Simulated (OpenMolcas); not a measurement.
# A workflow on CuN2H4 (Cu(NH2)2), part 2 of 2

OpenMolcas 26.06.

### 4 The energy at SC-NEVPT2(9,5)/ANO-RCC-VDZP (DKH2, RICD fitting, pt2 variant SC-NEVPT2) (run 8)

Input file input.xyz:

```xyz
7

Cu    -0.000040    -0.001450    -0.000120
N      0.005990    -0.026210     1.753120
H      0.637310     0.496840     2.342780
H     -0.626940    -0.552240     2.337760
N     -0.006340     0.022930    -1.753290
H      0.628890     0.552410    -2.332330
H     -0.638870    -0.492270    -2.347910
```

Input file step8.inp:

```
* CuH4N2 NEVPT2

&GATEWAY
  COORD
  input.xyz
  BASIS
  ANO-RCC-VDZP
  GROUP
  NoSym
  RICD

&SEWARD

&RASSCF
  FILEORB
  $CurrDir/step2.RasOrb
  SPIN
  2
  NACTEL
  9 0 0
  INACTIVE
  19
  RAS2
  5
  ORBLISTING
  NoCore
  ORBAPPEAR
  Compact

&CASPT2
  SC-NEVPT2
```

The run is started by

```
$ export MOLCAS_MEM=1860
$ pymolcas step8.inp > step8.log
```

What it wrote, cut to the lines that bear on the results:

```text
--- Start Module: gateway ---
[...]
--- Stop Module: gateway /rc=_RC_ALL_IS_WELL_ ---
[...]
      Basis functions           82
[...]
--- Start Module: rasscf ---
[...]
      Number of active orbitals                  5
[...]
      Spin quantum number                      0.5
[...]
      Active orbitals                            5
[...]
      Number of CSFs                             5
[...]
      Number of root(s) required                 1
[...]
      Convergence after 10 iterations
[...]
      printout of CI-coefficients larger than  0.05 for root  1
      energy=   -1764.454615
      conf/sym  11111     Coeff  Weight
             5  u2222   1.00000 1.00000
      Natural orbitals and occupation numbers for root  1
      sym 1:   1.000000   2.000000   2.000000   2.000000   2.000000
      ************************************************************************************************************************
      *                                                    Final results                                                     *
[...]
::    RASSCF root number  1 Total energy:  -1764.45461478
[...]
      Total electronic charge=   47.000000
      Total            charge=   -0.000000
[...]
      Dipole Moment (debye):
      Origin of the operator (angstrom)=   -0.0001   -0.0014   -0.0001
                   X=  1.2300E-03               Y=  1.3514E-02               Z= -3.1673E-05           Total=  1.3570E-02
      Quadrupole Moment (debye*angstrom):
[...]
--- Stop Module: rasscf /rc=_RC_ALL_IS_WELL_ ---
[...]
--- Start Module: caspt2 ---
[...]
      E2 (Variational):          -0.9452867840
[...]
      E2 (Variational):          -0.9452654355
      Total energy:           -1765.3998802175
[...]
      Reference weight:           0.82608
[...]
::    SC-NEVPT2 Root  1     Total energy:  -1765.39988022
[...]
--- Stop Module: caspt2 /rc=_RC_ALL_IS_WELL_ ---
[...]
```

Run time: 11 s. Hardware: 1 thread of Intel Xeon at 2.80GHz (Skylake/Cascade Lake), shared host; peak memory 0.18 GiB.

### 5 All runs side by side

```
run                                                                                                                        level  integral approximation       task   energy (Eh)  dipole moment (D) of the reference  wall time
  1                                                                                                       ROHF/ANO-RCC-MB (DKH2)                    none     energy  -1764.230661                                0.02        6 s
  2                                                             CASSCF(9,5)/ANO-RCC-VDZP (DKH2, RICD fitting, 5 states averaged)                    RICD    excited  -1764.451664                                0.01       19 s
  3                                           CASSCF(9,5)/ANO-RCC-VDZP (DKH2, RICD fitting, multiplet size 2, 5 states averaged)                    RICD  magnetism  -1764.451664                                   –       11 s
  4  CASPT2[IPEA 0](9,5)/ANO-RCC-VDZP (DKH2, RICD fitting, ipea shift 0 Eh, multiplet size 2, pt2 variant MS, 5 states averaged)                    RICD  magnetism  -1765.447364                                   –       17 s
  5                                SC-NEVPT2(9,5)/ANO-RCC-VDZP (DKH2, RICD fitting, pt2 variant QD-SC-NEVPT2, 5 states averaged)                    RICD    excited  -1765.399682                                0.01       14 s
  6                                                      MC-PDFT[tPBE](9,5)/ANO-RCC-VDZP (DKH2, RICD fitting, 5 states averaged)                    RICD    excited  -1766.337912                                0.01       17 s
  7                                       CASPT2[IPEA 0](9,5)/ANO-RCC-VDZP (DKH2, RICD fitting, ipea shift 0 Eh, pt2 variant SS)                    RICD     energy  -1765.447638                                0.01       12 s
  8                                                      SC-NEVPT2(9,5)/ANO-RCC-VDZP (DKH2, RICD fitting, pt2 variant SC-NEVPT2)                    RICD     energy  -1765.399880                                0.01       11 s
```

### 6 Summary of results

This closing draws on all 2 parts.

```
                                                          quantity           value
                  run 8, SC-NEVPT2(9,5)/ANO-RCC-VDZP: total energy  -1765.39988 Eh
run 8, SC-NEVPT2(9,5)/ANO-RCC-VDZP: dipole moment (CASSCF density)          0.01 D
```

In words: In run 1 the basis is minimal, so the values are rough. All runs together took 1.8 min, the longest 19 s.
